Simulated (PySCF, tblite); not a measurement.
# C₃H₁₀GeO₃Si₂: geometry, infrared bands and NMR shifts

What infrared bands and NMR shifts should C₃H₁₀GeO₃Si₂ (`C#[C][GeH2][O][Si@H](OC)O[SiH3]`) show?

Computed with tblite 0.8.0 and PySCF 2.14.0, with density-fitted response routines of our own, on a single molecule in the gas phase. Atoms count from 0, in the outputs and in this text.

### 1 Starting geometry

19 atoms, charge 0, multiplicity 1; geometry from: force field or distance geometry start.

Bonds of the start (Å): C0–C1 1.21, C1–Ge2 1.88, Ge2–O3 1.81, O3–Si4 1.74, Si4–O5 1.73, O5–C6 1.40, Si4–O7 1.72, O7–Si8 1.71, C0–H9 1.06, Ge2–H10 1.55, Ge2–H11 1.55, Si4–H12 1.48, C6–H13 1.12, C6–H14 1.12, C6–H15 1.11, Si8–H16 1.47, Si8–H17 1.47, Si8–H18 1.48.

### 2 Geometry optimisation with GFN2-xTB

What the job is given:

```
{"job": {"kind": "relax", "xc": "GFN2-xTB", "basis": "xTB"}, "charge": 0, "multiplicity": 1}
C      3.206300     1.658700     0.850200
C      2.670600     1.099800    -0.085300
Ge     1.857400     0.201400    -1.526100
O      0.110600     0.652800    -1.605100
Si    -0.666600    -0.294500    -0.371100
O     -0.923900    -1.897100    -0.983600
C     -1.254500    -2.730400     0.093100
O     -2.184600     0.418700    -0.002100
Si    -1.844300     1.861100     0.856200
H      3.651600     2.157700     1.669500
H      2.028100    -1.330800    -1.384600
H      2.529000     0.651500    -2.843400
H      0.158700    -0.354200     0.852100
H     -0.417000    -2.806000     0.828300
H     -2.198300    -2.394200     0.596400
H     -1.437000    -3.754000    -0.284000
H     -1.029800     2.773600     0.035900
H     -1.150900     1.551800     2.113100
H     -3.115100     2.543300     1.183000
```

Run with:

```
$ OMP_NUM_THREADS=1 python probes_run.py task.json out
```

This one command runs all jobs of the session in turn.

What it wrote:

```text
step      E/eV     max force
  0    -794.78731    3.046
  1    -795.21186    3.283
  2    -795.01253    7.307
  3    -795.53423    0.725
  4    -795.57632    0.588
  5    -795.64483    0.721
  6    -795.66682    0.710
  7    -795.74949    0.534
  8    -795.76597    0.343
  9    -795.80086    0.343
 10    -795.82300    0.458
 11    -795.85019    0.387
 12    -795.87075    0.379
 13    -795.89120    0.318
 14    -795.91076    0.405
 15    -795.93288    0.456
 16    -795.95848    0.459
 17    -795.98015    0.357
 18    -795.99221    0.299
 19    -796.00267    0.284
 20    -796.01517    0.273
 21    -796.02875    0.291
 22    -796.04190    0.278
 23    -796.05358    0.245
 24    -796.06392    0.306
 25    -796.07281    0.240
 26    -796.08048    0.193
 27    -796.08630    0.171
 28    -796.09078    0.232
 29    -796.09522    0.222
 30    -796.09973    0.147
 31    -796.10281    0.109
 32    -796.10544    0.132
 33    -796.10853    0.161
 34    -796.11142    0.115
 35    -796.11365    0.100
 36    -796.11541    0.104
 37    -796.11743    0.132
 38    -796.12041    0.162
 39    -796.12459    0.168
 40    -796.12928    0.156
 41    -796.13336    0.164
 42    -796.13699    0.155
 43    -796.14066    0.161
 44    -796.14564    0.187
 45    -796.15295    0.277
 46    -796.16117    0.291
 47    -796.16816    0.201
 48    -796.17270    0.123
 49    -796.17581    0.129
 50    -796.17905    0.158
 51    -796.18275    0.183
 52    -796.18789    0.151
 53    -796.19492    0.155
 54    -796.19909    0.202
 55    -796.20605    0.231
 56    -796.21128    0.170
 57    -796.21464    0.111
 58    -796.21607    0.127
 59    -796.21712    0.114
 60    -796.21757    0.139
 61    -796.21951    0.089
 62    -796.22058    0.085
 63    -796.22168    0.089
 64    -796.22257    0.082
 65    -796.22379    0.077
 66    -796.22519    0.071
 67    -796.22659    0.072
 68    -796.22761    0.070
 69    -796.22826    0.064
 70    -796.22871    0.055
 71    -796.22908    0.050
 72    -796.22954    0.061
 73    -796.23018    0.056
 74    -796.23069    0.052
 75    -796.23105    0.041
 76    -796.23135    0.040
 77    -796.23165    0.043
 78    -796.23201    0.043
 79    -796.23243    0.053
 80    -796.23289    0.052
 81    -796.23337    0.048
 82    -796.23378    0.050
 83    -796.23407    0.039
 84    -796.23429    0.040
 85    -796.23456    0.039
 86    -796.23510    0.063
 87    -796.23597    0.080
 88    -796.23701    0.070
 89    -796.23769    0.039
 90    -796.23798    0.032
 91    -796.23822    0.042
 92    -796.23862    0.067
 93    -796.23964    0.095
 94    -796.24076    0.090
 95    -796.24155    0.097
 96    -796.24202    0.059
 97    -796.24252    0.047
 98    -796.24304    0.047
 99    -796.24376    0.050
100    -796.24431    0.055
101    -796.24486    0.062
102    -796.24571    0.073
103    -796.24728    0.086
104    -796.24982    0.121
105    -796.25284    0.180
106    -796.25043    0.316
107    -796.25863    0.234
108    -796.26070    0.201
109    -796.26358    0.112
110    -796.26515    0.210
111    -796.27008    0.300
112    -796.27231    0.116
113    -796.27496    0.100
114    -796.27684    0.093
115    -796.27883    0.122
116    -796.28039    0.095
117    -796.28219    0.077
118    -796.28371    0.082
119    -796.28425    0.068
120    -796.28481    0.052
121    -796.28594    0.052
122    -796.28649    0.060
123    -796.28756    0.073
124    -796.28831    0.063
125    -796.28903    0.069
126    -796.28980    0.060
127    -796.29068    0.073
128    -796.29130    0.062
129    -796.29192    0.064
130    -796.29269    0.062
131    -796.29364    0.064
132    -796.29461    0.077
133    -796.29548    0.073
134    -796.29634    0.066
135    -796.29714    0.054
136    -796.29775    0.045
137    -796.29814    0.034
138    -796.29843    0.032
139    -796.29871    0.038
140    -796.29899    0.038
141    -796.29926    0.034
142    -796.29951    0.035
143    -796.29978    0.032
144    -796.30014    0.044
145    -796.30062    0.056
146    -796.30126    0.059
147    -796.30200    0.052
148    -796.30272    0.053
149    -796.30334    0.049
150    -796.30404    0.065
151    -796.30515    0.083
152    -796.30686    0.103
153    -796.30903    0.124
154    -796.31123    0.101
155    -796.31301    0.151
156    -796.31404    0.175
157    -796.31659    0.111
158    -796.31917    0.147
159    -796.32145    0.128
160    -796.32376    0.225
161    -796.32599    0.101
162    -796.32720    0.080
163    -796.32798    0.051
164    -796.32849    0.063
165    -796.32875    0.057
166    -796.32887    0.035
167    -796.32895    0.026
168    -796.32901    0.018
169    -796.32909    0.020
170    -796.32916    0.020
171    -796.32922    0.018
172    -796.32930    0.020
173    -796.32939    0.020
174    -796.32951    0.018
175    -796.32961    0.023
176    -796.32971    0.027
177    -796.32982    0.028
178    -796.32994    0.042
179    -796.33003    0.021
180    -796.33010    0.020
181    -796.33016    0.018
182    -796.33024    0.021
183    -796.33036    0.032
184    -796.33050    0.031
185    -796.33062    0.021
186    -796.33073    0.023
187    -796.33085    0.027
188    -796.33100    0.032
189    -796.33119    0.035
190    -796.33143    0.048
191    -796.33171    0.052
192    -796.33199    0.041
193    -796.33224    0.042
194    -796.33243    0.040
195    -796.33259    0.031
196    -796.33272    0.026
197    -796.33285    0.026
198    -796.33296    0.024
199    -796.33305    0.020
200    -796.33310    0.017
201    -796.33315    0.013
202    -796.33319    0.013
203    -796.33324    0.014
204    -796.33330    0.015
205    -796.33340    0.024
206    -796.33357    0.036
207    -796.33383    0.045
208    -796.33411    0.039
209    -796.33432    0.029
210    -796.33448    0.036
211    -796.33461    0.045
212    -796.33480    0.035
213    -796.33517    0.032
214    -796.33548    0.043
215    -796.33588    0.047
216    -796.33629    0.061
217    -796.33670    0.059
218    -796.33690    0.036
219    -796.33710    0.035
220    -796.33725    0.026
221    -796.33734    0.017
222    -796.33740    0.015
223    -796.33744    0.014
224    -796.33748    0.010
225    -796.33750    0.009
```

Along the way: (not every step is listed) (the energy doesn't fall at every step)

```csv
step,energy from step 0 (eV),largest force (eV/Å)
0,0.0000,3.0456
1,-0.4245,3.2832
2,-0.2252,7.3074
3,-0.7469,0.7253
4,-0.7890,0.5884
5,-0.8575,0.7208
6,-0.8795,0.7097
7,-0.9622,0.5338
8,-0.9787,0.3428
29,-1.3079,0.2222
50,-1.3917,0.1583
71,-1.4418,0.0504
92,-1.4513,0.0666
113,-1.4876,0.1003
134,-1.5090,0.0665
155,-1.5257,0.1509
176,-1.5424,0.0274
197,-1.5455,0.0257
218,-1.5496,0.0364
220,-1.5499,0.0263
221,-1.5500,0.0168
222,-1.5501,0.0148
223,-1.5501,0.0142
224,-1.5502,0.0104
225,-1.5502,0.0091
```

Close pairs (by a distance rule), those that changed most:

```csv
bond,before (Å),after (Å),change (Å)
O3–Si4,1.739,1.608,-0.131
Si4–O5,1.735,1.611,-0.123
Si4–O7,1.717,1.620,-0.097
O7–Si8,1.713,1.616,-0.096
Ge2–O3,1.806,1.732,-0.074
Ge2–H10,1.548,1.501,-0.047
Ge2–H11,1.546,1.505,-0.041
C6–H14,1.121,1.092,-0.029
```

The final coordinates are the input of the step that follows.

### 3 Infrared spectrum with GFN2-xTB

What the job is given:

```
{"job": {"kind": "ir", "xc": "GFN2-xTB", "basis": "xTB"}, "charge": 0, "multiplicity": 1}
C      3.222206     2.024557     0.705731
C      2.676872     1.514575    -0.237959
Ge     1.777631     0.674120    -1.690681
O      0.899218    -0.690473    -1.085255
Si    -0.014286    -1.034735     0.193008
O     -0.967040    -2.213438    -0.354158
C     -2.042413    -2.749457     0.355392
O     -0.910287     0.208297     0.719908
Si    -1.340757     1.751479     0.504759
H      3.704936     2.479343     1.524618
H      2.744494     0.049866    -2.654850
H      0.803191     1.624155    -2.333193
H      0.816017    -1.402801     1.329318
H     -1.681850    -3.383445     1.168847
H     -2.661270    -1.956714     0.780834
H     -2.637213    -3.348218    -0.334894
H     -0.132841     2.572964     0.359339
H     -2.081012     2.038921     1.731553
H     -2.185399     1.850255    -0.689780
```

What it wrote:

```text
mode    cm-1     km/mol
  1      18.4      1.00
  2      32.7      0.69
  3      50.3      0.63
  4      58.9      0.25
  5      84.3      5.19
  6      94.0      3.00
  7     104.1      2.45
  8     111.0      0.18
  9     115.4      3.05
 10     157.1      1.91
 11     201.3      1.82
 12     218.7      7.79
 13     288.8     35.07
 14     312.3      2.94
 15     333.8     78.20
 16     474.6     55.06
 17     496.7    109.71
 18     508.1     64.54
 19     583.4     31.80
 20     603.7     59.43
 21     614.4     14.61
 22     640.4     28.47
 23     671.3     20.41
 24     679.0     39.91
 25     697.9    234.38
 26     721.8    198.06
 27     741.5     91.18
 28     759.8    225.26
 29     785.5    426.48
 30     785.8     42.55
 31     809.9    432.83
 32     835.0    125.25
 33     992.0    520.27
 34    1084.4    552.12
 35    1137.1      1.16
 36    1140.9     59.06
 37    1170.7    171.79
 38    1415.3      0.35
 39    1479.3      3.60
 40    1491.4      1.81
 41    1934.3    225.59
 42    1989.4    496.24
 43    2181.8     35.89
 44    2197.9    365.18
 45    2223.1    229.26
 46    2271.3    244.53
 47    2334.1    236.70
 48    2948.7     42.99
 49    2963.4     39.77
 50    2988.9     27.88
 51    3338.3      0.82
```

Which atoms move in the most intense modes:

```csv
cm⁻¹,km/mol,atoms
786,426.5,"H10 30 %, H11 28 %, H16 20 %, H18 15 %"
810,432.8,"Si4 19 %, H17 17 %, H18 14 %, O5 14 %"
992,520.3,"O3 66 %, Si4 29 %"
1084,552.1,O7 77 %
1989,496.2,"H10 81 %, H11 18 %"
2198,365.2,"H16 82 %, H18 13 %"
2271,244.5,H17 95 %
2334,236.7,H12 97 %
```

### 4 Shielding tensors: PBE0/pcSseg-1

The job, as its differences from that of step 3:

```diff
@@ -1,2 +1,2 @@
-{"job": {"kind": "ir", "xc": "GFN2-xTB", "basis": "xTB"}, "charge": 0, "multiplicity": 1}
+{"job": {"kind": "nmr", "xc": "PBE0", "basis": "pcSseg-1"}, "charge": 0, "multiplicity": 1}
 C      3.222206     2.024557     0.705731
```

Method: GIAO PBE0/pcSseg-1 NMR shielding, non-relativistic, gas phase.

What it wrote:

```text
coarse grid: 76040 points
cycle   1  E = -3000.6162983660  dE =  6.161e-01  |g| = 1.501e+00  |ddm| = 4.298e+00
cycle   2  E = -3000.1727174857  dE =  4.436e-01  |g| = 2.134e+00  |ddm| = 2.451e+00
cycle   3  E = -3000.9124360527  dE = -7.397e-01  |g| = 2.540e-01  |ddm| = 1.741e+00
cycle   4  E = -3000.9229028377  dE = -1.047e-02  |g| = 9.956e-02  |ddm| = 2.409e-01
cycle   5  E = -3000.9242488522  dE = -1.346e-03  |g| = 3.094e-02  |ddm| = 7.867e-02
cycle   6  E = -3000.9244127598  dE = -1.639e-04  |g| = 8.392e-03  |ddm| = 2.426e-02
cycle   7  E = -3000.9244226461  dE = -9.886e-06  |g| = 4.040e-03  |ddm| = 7.373e-03
cycle   8  E = -3000.9244263665  dE = -3.720e-06  |g| = 1.158e-03  |ddm| = 3.240e-03
final grid: 157864 points
cycle   9  E = -3000.9244626708  dE =  8.828e-07  |g| = 2.292e-03  |ddm| = 2.734e-03
cycle  10  E = -3000.9244577538  dE =  4.917e-06  |g| = 4.995e-03  |ddm| = 4.609e-03
cycle  11  E = -3000.9244638935  dE = -6.140e-06  |g| = 3.459e-04  |ddm| = 3.237e-03
cycle  12  E = -3000.9244639133  dE = -1.977e-08  |g| = 4.547e-05  |ddm| = 2.167e-04
cycle  13  E = -3000.9244639137  dE = -3.552e-10  |g| = 9.964e-06  |ddm| = 3.881e-05
converged SCF energy = -3000.9244639137

GIAO shielding tensors (ppm)
atom      isotropic    diamagn.    paramagn.     s11        s22        s33       span
  0 C       82.632     260.065    -177.433     -3.046      2.380    248.564    251.610
  1 C       98.519     270.076    -171.556     -1.597      6.272    290.883    292.480
  2 Ge    1425.076    2755.050   -1329.974   1323.655   1391.041   1560.533    236.877
  3 O      285.094     404.659    -119.565    239.161    275.501    340.619    101.459
  4 Si     415.261     884.956    -469.695    394.006    408.531    443.247     49.242
  5 O      301.314     399.265     -97.950    232.141    318.817    352.985    120.844
  6 C      136.190     242.287    -106.097    110.187    113.258    185.127     74.941
  7 O      285.151     404.475    -119.324    249.106    290.260    316.087     66.981
  8 Si     393.125     881.832    -488.707    357.422    362.436    459.517    102.095
  9 H       29.680      33.616      -3.936     24.370     24.786     39.883     15.513
 10 H       26.489      26.564      -0.076     19.383     21.460     38.623     19.240
 11 H       26.293      29.112      -2.820     20.004     21.895     36.979     16.976
 12 H       27.305      33.596      -6.291     23.795     25.126     32.993      9.198
 13 H       27.945      27.755       0.190     23.457     25.350     35.026     11.569
 14 H       27.874      29.575      -1.701     22.609     27.096     33.917     11.309
 15 H       27.803      27.212       0.591     23.317     25.315     34.777     11.461
 16 H       26.076      32.650      -6.574     21.518     27.287     29.424      7.907
 17 H       26.558      30.197      -3.639     22.851     24.559     32.263      9.412
 18 H       26.470      30.974      -4.504     23.400     24.472     31.537      8.137
```

It took 1.7 min on 1 thread of Arm Neoverse N1, shared host; peak memory 1.2 GiB.

The references, computed at this level on geometries of the same kind, shield at (ppm): 1H TMS 31.72, 13C TMS 186.9, 29Si TMS 349.2, 17O H2O 336.1, 73Ge GeMe4 1331. Their shielding less the atom's gives the shift. The references are single molecules in the gas phase, so shifts against H2O, NH3, PH3, H3PO4 or CFCl3 are not on the usual liquid scales and can be off by tens of ppm. Atoms listed in one row are averaged.

```csv
atoms,environment,σ (ppm),δ (ppm)
C0,terminal alkyne carbon,82.6,104.3
C1,alkyne carbon,98.5,88.4
C6,methyl carbon bonded to O,136.2,50.7
H11,"hydrogen on a germanium bonded to C, O",26.29,5.42
"H16, H17, H18",hydrogen on a silicon bonded to O,26.37,5.35
H10,"hydrogen on a germanium bonded to C, O",26.49,5.23
H12,hydrogen on a silicon bonded to 3 O,27.30,4.41
"H13, H14, H15",hydrogen on a methyl carbon bonded to O,27.87,3.84
H9,hydrogen on a terminal alkyne carbon,29.68,2.04
Ge2,"germanium bonded to C, O, 2 H",1425,-94
O3,"oxygen bonded to Ge, Si",285.1,51.0
O7,oxygen bonded to 2 Si,285.2,50.9
O5,"oxygen bonded to C, Si",301.3,34.8
Si8,"silicon bonded to O, 3 H",393.1,-44.0
Si4,"silicon bonded to 3 O, H",415.3,-66.1
```

The run also stored atomic charges by several schemes (e):

```csv
atoms,Mulliken,IAO,Hirshfeld,ESP fit
C0,-0.26,-0.18,-0.08,-0.25
C1,-0.19,-0.32,-0.15,-0.25
Ge2,0.84,0.91,0.46,0.64
O3,-0.80,-0.85,-0.32,-0.57
Si4,1.21,1.49,0.48,1.01
O5,-0.61,-0.64,-0.23,-0.44
C6,-0.02,-0.20,-0.03,-0.11
O7,-0.75,-0.89,-0.30,-0.51
Si8,0.70,0.88,0.38,0.62
```

Mayer bond orders: C0–C1 2.68, C1–Ge2 0.79, Ge2–O3 0.77, O3–Si4 0.99, Si4–O5 1.05, O5–C6 0.90, Si4–O7 0.91, O7–Si8 0.92.

### 5 What came out

```
                                                              quantity                                   value
                             strongest single infrared mode (GFN2-xTB)                   1084 cm⁻¹, 552 km/mol
                                          zero-point energy (GFN2-xTB)                           72.7 kcal/mol
                                13C shifts against TMS (PBE0/pcSseg-1)                   104.3, 88.4, 50.7 ppm
1H shifts against TMS (PBE0/pcSseg-1, means over atoms taken as alike)  5.42, 5.35, 5.23, 4.41, 3.84, 2.04 ppm
                             73Ge shifts against GeMe4 (PBE0/pcSseg-1)                                 -94 ppm
                                17O shifts against H2O (PBE0/pcSseg-1)                    51.0, 50.9, 34.8 ppm
                               29Si shifts against TMS (PBE0/pcSseg-1)                        -44.0, -66.1 ppm
```

What this shows: The optimisation took 225 steps and gained 1.550 eV; among the close pairs (by a distance rule), O3–Si4 changed most, from 1.739 to 1.608 Å. No mode is imaginary among the 51: a minimum at this level. The strongest single mode, at 1084 cm⁻¹, moves mainly O7. Unscaled tight-binding wavenumbers are off by several per cent, some by more. Its intensities can rank the bands wrongly. At PBE0/pcSseg-1: The largest span, 292 ppm, is at C1, where the paramagnetic term is -172 ppm. Spin-orbit coupling is left out, which matters for shieldings and couplings at and beside the heavy atoms.
